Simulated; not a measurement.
**Li started in the widest void in zincblende ZnO, 65 atoms, charge +1**

Wanted: path and barrier of the jump (PBEsol and HSE06).

Method: density functional theory, PAW datasets, plane waves.

## (1) The starting cell

65 atoms (32 Zn, 32 O, 1 Li); a = 9.097 Å, b = 9.097 Å, c = 9.097 Å, α = 90.00°, β = 90.00°, γ = 90.00°. All atoms were shaken off their sites by about 0.02 Å along each axis. Defect site 1: (0.500, 0.500, 0.750).

Steps to follow: (2) PBEsol relaxation at the single k point (¼, ¼, ¼), on 1 × NVIDIA GB200 with 8 threads of Arm Neoverse-V2; (3) HSE06 single point at the single k point (¼, ¼, ¼), on 1 × NVIDIA GB200 with 8 threads of Arm Neoverse-V2; (4) PBEsol band at the single k point (¼, ¼, ¼), on 1 × NVIDIA GB200 with 8 threads of Arm Neoverse-V2; (5) HSE06 single point at the single k point (¼, ¼, ¼), on 1 × NVIDIA GB200 with 8 threads of Arm Neoverse-V2.

## (2) Relaxation of the positions (PBEsol)

in.yaml

```yaml
crystal:
  lattice:
    - [9.097311, 0.000000, 0.000000]
    - [0.000000, 9.097311, 0.000000]
    - [0.000000, 0.000000, 9.097311]
  atoms:
    - { symbol: Zn, position: [0.999060, 0.000663, 0.999455] }
    - { symbol: Zn, position: [0.000497, 0.001901, 0.501955] }
    - { symbol: Zn, position: [0.995602, 0.503569, 0.998856] }
    - { symbol: Zn, position: [0.998995, 0.502068, 0.503244] }
    - { symbol: Zn, position: [0.501263, 0.000755, 0.000211] }
    - { symbol: Zn, position: [0.500601, 0.996423, 0.500499] }
    - { symbol: Zn, position: [0.503109, 0.499098, 0.000436] }
    - { symbol: Zn, position: [0.497919, 0.501145, 0.500713] }
    - { symbol: Zn, position: [0.246938, 0.251766, 0.000527] }
    - { symbol: Zn, position: [0.249691, 0.248777, 0.502465] }
    - { symbol: Zn, position: [0.251202, 0.750114, 0.994911] }
    - { symbol: Zn, position: [0.253448, 0.748373, 0.499546] }
    - { symbol: Zn, position: [0.752959, 0.249774, 0.999896] }
    - { symbol: Zn, position: [0.750208, 0.250985, 0.498667] }
    - { symbol: Zn, position: [0.750894, 0.750167, 0.999718] }
    - { symbol: Zn, position: [0.752414, 0.747349, 0.501578] }
    - { symbol: Zn, position: [0.249324, 0.996706, 0.248929] }
    - { symbol: Zn, position: [0.252909, 0.997543, 0.750090] }
    - { symbol: Zn, position: [0.248831, 0.500259, 0.249601] }
    - { symbol: Zn, position: [0.251606, 0.499903, 0.749672] }
    - { symbol: Zn, position: [0.749583, 0.001618, 0.253037] }
    - { symbol: Zn, position: [0.749406, 0.001405, 0.745054] }
    - { symbol: Zn, position: [0.750126, 0.498810, 0.250809] }
    - { symbol: Zn, position: [0.747046, 0.503695, 0.747644] }
    - { symbol: Zn, position: [0.000586, 0.253928, 0.245170] }
    - { symbol: Zn, position: [0.000529, 0.251972, 0.750946] }
    - { symbol: Zn, position: [0.000935, 0.752990, 0.252244] }
    - { symbol: Zn, position: [0.996091, 0.751816, 0.747353] }
    - { symbol: Zn, position: [0.506883, 0.251332, 0.249670] }
    - { symbol: Zn, position: [0.504727, 0.246393, 0.752047] }
    - { symbol: Zn, position: [0.504993, 0.750277, 0.250798] }
    - { symbol: Zn, position: [0.503829, 0.749191, 0.751439] }
    - { symbol: O, position: [0.124851, 0.127019, 0.121479] }
    - { symbol: O, position: [0.125602, 0.122494, 0.621606] }
    - { symbol: O, position: [0.124402, 0.623413, 0.122187] }
    - { symbol: O, position: [0.125281, 0.622401, 0.625443] }
    - { symbol: O, position: [0.621125, 0.124360, 0.125158] }
    - { symbol: O, position: [0.628020, 0.126351, 0.623912] }
    - { symbol: O, position: [0.621143, 0.625918, 0.125259] }
    - { symbol: O, position: [0.626150, 0.626026, 0.629359] }
    - { symbol: O, position: [0.375332, 0.375308, 0.124349] }
    - { symbol: O, position: [0.375731, 0.376948, 0.625812] }
    - { symbol: O, position: [0.376749, 0.871773, 0.126566] }
    - { symbol: O, position: [0.376812, 0.875415, 0.626762] }
    - { symbol: O, position: [0.875969, 0.378744, 0.125137] }
    - { symbol: O, position: [0.874931, 0.373610, 0.623907] }
    - { symbol: O, position: [0.875863, 0.875242, 0.123115] }
    - { symbol: O, position: [0.876233, 0.875072, 0.626420] }
    - { symbol: O, position: [0.374879, 0.121281, 0.374019] }
    - { symbol: O, position: [0.375722, 0.126690, 0.872695] }
    - { symbol: O, position: [0.375314, 0.626707, 0.377044] }
    - { symbol: O, position: [0.373481, 0.624415, 0.874374] }
    - { symbol: O, position: [0.877385, 0.123564, 0.374083] }
    - { symbol: O, position: [0.875919, 0.121829, 0.872299] }
    - { symbol: O, position: [0.872458, 0.626920, 0.372786] }
    - { symbol: O, position: [0.879231, 0.625434, 0.876984] }
    - { symbol: O, position: [0.127760, 0.378774, 0.375036] }
    - { symbol: O, position: [0.124967, 0.374950, 0.875557] }
    - { symbol: O, position: [0.124829, 0.875192, 0.377341] }
    - { symbol: O, position: [0.122507, 0.874533, 0.879318] }
    - { symbol: O, position: [0.627391, 0.374487, 0.374258] }
    - { symbol: O, position: [0.627279, 0.373824, 0.874186] }
    - { symbol: O, position: [0.628050, 0.876540, 0.373630] }
    - { symbol: O, position: [0.627655, 0.876582, 0.878702] }
    - { symbol: Li, position: [0.496109, 0.501052, 0.751399] }
  symmetry: { detect: false }
kpoints:
  mp_grid: { grid: [1, 1, 1], shift: [0.25, 0.25, 0.25] }
hamiltonian:
  xc: pbesol
total_charge: 1
scf:
  occupations: { method: fermi_dirac, width: 0.01 }
relax:
  f_tol: 0.03
  max_steps: 80
  escape_saddle: false
  adjacent_minimum: "off"
output:
  forces: true
  eigenvalues: true
  populations: true
  charged_corrections: { epsilon: 8.5 }
```

Launch:

```bash
$ dft run in.yaml --threads 8 --pin off --max-ram 118750MiB --runs-dir r --events-out ev --progress --plain --backend cuda --devices 0, --max-vram 170GiB
```

The runs that follow: HSE06 single point; Elastic band between the two sites; HSE06 single point.

Before running it: what results should come out? Wanted: for each run, top filled to lowest empty.

The runs gave:

```
                   level        time  top filled to lowest empty (eV)
      PBEsol, relaxation   4 s (GPU)                             1.84
                   HSE06  15 s (GPU)                             3.58
HSE06, at the band's top  15 s (GPU)                             3.57
```

```
                   quantity                             value
                 relaxation  4 recorded steps, 1.44 eV gained
              largest shift                     0.18 Å (Zn24)
barrier forwards, backwards                     0.94, 0.04 eV
                       jump                      Li by 1.95 Å
            band iterations                                 5
    top less start by HSE06                           1.07 eV
```

**What this shows.** Relaxation gains 1.44 eV, with shifts up to 0.18 Å (Zn24). The PBEsol barrier is 0.94 eV forwards and 0.04 eV back, about 36 times kT at 300 K, without charge corrections. The cell's size and k points aren't converged for it. The program's check left the order of the top open. On the same two geometries HSE06 gives 1.07 eV. At the same k points, PBEsol gives a spacing 1.74 eV smaller than the 3.58 eV of HSE06. In a defect cell this spacing can involve defect levels, so it need not be the gap.
